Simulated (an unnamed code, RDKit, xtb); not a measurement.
# Isomers of C3H7FO2Si, a sample narrowed down, part 2 of 2

A sample of isomers of C3H7FO2Si is drawn. Aim: find which of them has the lowest free energy at 298.15 K, then its properties. The sample is small against all isomers, and the most stable one of this formula need not be in it.

xtb, the unnamed code and PySCF; isolated molecules.

## Step 10: c082c at MP2/def2-TZVPP

input.yaml

```yaml
crystal:
  periodic: [false, false, false]
  atoms:
    - {symbol: C, position_ang: [-0.743163, -0.713143, 1.512821]}
    - {symbol: C, position_ang: [-0.046613, -0.498167, 0.396269]}
    - {symbol: C, position_ang: [-0.206283, -2.825673, -3.291781]}
    - {symbol: F, position_ang: [1.481064, 0.038025, -2.215754]}
    - {symbol: O, position_ang: [0.429662, -1.514129, -0.381179]}
    - {symbol: O, position_ang: [1.081169, -2.575616, -2.755487]}
    - {symbol: Si, position_ang: [1.521676, -1.477994, -1.631482]}
    - {symbol: H, position_ang: [-1.113257, 0.134963, 2.090593]}
    - {symbol: H, position_ang: [-0.956442, -1.726027, 1.861961]}
    - {symbol: H, position_ang: [0.172869, 0.511657, 0.027836]}
    - {symbol: H, position_ang: [2.894918, -1.783540, -1.211161]}
    - {symbol: H, position_ang: [-0.182826, -3.795505, -3.810931]}
    - {symbol: H, position_ang: [-0.490479, -2.046887, -4.020169]}
    - {symbol: H, position_ang: [-0.972974, -2.867059, -2.499805]}
basis:
  gaussian:
    orbitals: def2-TZVPP
correlation:
  method: mp2
  frozen_orbitals: {O: 1, C: 1, H: 0, F: 1, Si: 5}
```

Started as:

```
$ dft run input.yaml --threads 4 --pin off --max-ram 7830MiB --events-out events.jsonl --progress --plain --runs-dir runs
```

The program printed:

```text
Warning: RAYON_NUM_THREADS=4 ignored (pool sized by the plan → 4); use --threads N
Functional definition: HF
  name "HF"
  exchange = exact_x
  correlation = 0
1969 factors; integrals over basis functions are off by at most 1.0e-3 eV
mean field evaluation 1: about -17847.2599 eV, gradient 5.0e1 eV
mean field evaluation 2: about -17847.6652 eV, gradient 5.1e1 eV
mean field evaluation 4: about -17852.8464 eV, gradient 4.8e0 eV
mean field evaluation 8: about -17852.9303 eV, gradient 3.4e-1 eV
mean field -17852.93075946 eV, -656.0831042590 hartree, gradient 7.8e-6 eV, S^2 0.000000; 0 other end points of the search recorded, 0 dependent functions left out
11 core orbitals not correlated: weight in the atoms' cores, before any rotation towards them, 1.000 or more for the frozen orbitals, at most 0.000 for the correlated occupied ones
reference -17852.93075946 eV, -656.0831042590 hartree; 21, 21 occupied and 294, 294 virtual orbitals, 1969 factors
second order -36.13127548 eV of doubles, -0.00000000 eV of singles
Total energy: -17889.06203494 eV, -657.4109041424 hartree
```

Wall time 7.5 s (4 threads of Arm Neoverse V1, shared host); peak memory 1 GiB.

## Step 11: c604a at CCSD(T)/def2-SVP

input.yaml

```yaml
crystal:
  periodic: [false, false, false]
  atoms:
    - {symbol: C, position_ang: [-0.342846, 2.308902, -0.870721]}
    - {symbol: C, position_ang: [1.667290, -0.281197, -1.034353]}
    - {symbol: C, position_ang: [-0.059901, -1.548425, -1.963640]}
    - {symbol: F, position_ang: [-0.232877, 0.287735, 1.090891]}
    - {symbol: O, position_ang: [1.246043, -1.065334, -2.158396]}
    - {symbol: O, position_ang: [-0.879154, -0.528986, -1.421354]}
    - {symbol: Si, position_ang: [0.034120, 0.530811, -0.500482]}
    - {symbol: H, position_ang: [0.249461, 2.983176, -0.232019]}
    - {symbol: H, position_ang: [-1.409093, 2.518108, -0.687204]}
    - {symbol: H, position_ang: [-0.124565, 2.539449, -1.925075]}
    - {symbol: H, position_ang: [2.086808, -0.918850, -0.228570]}
    - {symbol: H, position_ang: [2.464489, 0.395545, -1.375768]}
    - {symbol: H, position_ang: [-0.061838, -2.421992, -1.276469]}
    - {symbol: H, position_ang: [-0.448979, -1.852383, -2.947644]}
basis:
  gaussian:
    orbitals: def2-SVP
correlation:
  method: ccsd_t
  frozen_orbitals: {O: 1, C: 1, H: 0, F: 1, Si: 5}
```

Started as:

```
$ dft run input.yaml --threads 4 --pin off --max-ram 7830MiB --events-out events.jsonl --progress --plain --runs-dir runs
```

The program printed (excerpt; [...] marks lines left out):

```text
Warning: RAYON_NUM_THREADS=4 ignored (pool sized by the plan → 4); use --threads N
[... 2 set-up lines as earlier in the session ...]
[...]
1354 factors; integrals over basis functions are off by at most 1.2e-3 eV
[...]
mean field -17837.09568826 eV, -655.5011761259 hartree, gradient 2.2e-6 eV, S^2 0.000000; 0 other end points of the search recorded, 0 dependent functions left out
11 core orbitals not correlated: weight in the atoms' cores, before any rotation towards them, 1.000 or more for the frozen orbitals, at most 0.000 for the correlated occupied ones
reference -17837.09568826 eV, -655.5011761259 hartree; 21, 21 occupied and 105, 105 virtual orbitals, 1354 factors
second order -28.64375866 eV of doubles, -0.00000000 eV of singles
cycle   1  -29.22441781 eV  change   -5.8e-1 eV  update   1.2e-1
[...]
cycle   9  -30.08030796 eV  change   -1.4e-5 eV  update   1.9e-5
perturbative correction -0.78455648 eV, -0.0288319190 hartree
Total energy: -17867.96055270 eV, -656.6354389732 hartree
```

Wall time 27 s (4 threads of Arm Neoverse V1, shared host); peak memory 1.1 GiB.

## Step 12: Putting it together

Energies in kcal/mol from c082c; G adds the thermal terms to the CCSD(T)/def2-SVP + MP2/def2-TZVPP - MP2/def2-SVP energy. The columns left of the relaxed level are at the tight-binding geometries.

| label | SMILES | spin | GFN2-xTB | HF/STO-3G | r2SCAN-D4/def2-SVP | B3LYP/def2-SVP | HF/def2-SVP | MP2/def2-SVP | CCSD(T)/def2-SVP + MP2/def2-TZVPP - MP2/def2-SVP | G | share at equilibrium | T1 |
| --- | --- | --- | --- | --- | --- | --- | --- | --- | --- | --- | --- | --- |
| c082c | C=CO[Si@H](F)OC | singlet | 0.0 | 0.0 | 0.0 | 0.0 | 0.0 | 0.0 | 0.0 | 0.0 | 100.0 % | 0.012 |
| c604a | C[Si@]1(F)COCO1 | singlet | 23.1 | -47.0 | 1.6 | 8.0 | 12.0 | 7.7 | 8.2 | 12.4 | < 0.1 % | 0.012 |
| c516c | C=C(OC)O[SiH2]F | singlet | 15.4 | 5.7 | 26.1 | 27.6 | 30.5 | 29.0 | 33.2 | 33.2 | < 0.1 % | 0.012 |

Lowest found: c082c, `C=CO[Si@H](F)OC`, a singlet. Bond lengths: C1–C2 1.333 Å, C2–O5 1.365 Å, C3–O6 1.417 Å, F4–Si7 1.625 Å, O5–Si7 1.660 Å, O6–Si7 1.632 Å, C1–H8 1.091 Å, C1–H9 1.092 Å, C2–H10 1.097 Å, Si7–H11 1.468 Å, C3–H12 1.100 Å, C3–H13 1.104 Å, C3–H14 1.103 Å. Some angles: C1–C2–O5 122.6°, C2–O5–Si7 129.9°, C3–O6–Si7 128.7°, F4–Si7–O5 105.9°, F4–Si7–O6 111.9°, O5–Si7–O6 109.1°, C1–C2–H10 122.3°, O5–C2–H10 115.1°, C2–C1–H8 119.7°, C2–C1–H9 121.3°.

```xyz
14

C    -0.7432   -0.7131    1.5128
C    -0.0466   -0.4982    0.3963
C    -0.2063   -2.8257   -3.2918
F     1.4811    0.0380   -2.2158
O     0.4297   -1.5141   -0.3812
O     1.0812   -2.5756   -2.7555
Si    1.5217   -1.4780   -1.6315
H    -1.1133    0.1350    2.0906
H    -0.9564   -1.7260    1.8620
H     0.1729    0.5117    0.0278
H     2.8949   -1.7835   -1.2112
H    -0.1828   -3.7955   -3.8109
H    -0.4905   -2.0469   -4.0202
H    -0.9730   -2.8671   -2.4998
```

## Step 13: Summary of results

What follows sums up all 2 parts.

| quantity | value |
| --- | --- |
| lowest structure found | C=CO[Si@H](F)OC, singlet |
| next finalist | C[Si@]1(F)COCO1, singlet, 12.4 kcal/mol higher in G |
| share at equilibrium, among the finalists | 100.0 % |
| funnel | 40 starts, 38 minima at GFN2-xTB, 11 screening runs, 3 relaxed, 3 ranked |

**Reading.** The lowest structure found is `C=CO[Si@H](F)OC`. The margin of 12.4 kcal/mol over the next finalist is beyond the usual error of the last level; it says nothing of structures that weren't ranked. GFN2-xTB, r2SCAN-D4/def2-SVP, B3LYP/def2-SVP, HF/def2-SVP and MP2/def2-SVP already put its bonding pattern lowest among the structures in one piece; HF/STO-3G favours the singlet C[Si@]1(F)COCO1. 3 minima inside the window were never screened. Lowest found is not proven lowest: the search is finite, and each finalist counts with one conformer. Only 14 drawn patterns were tried, so whole families of isomers are missing, and the result ranks this sample alone.
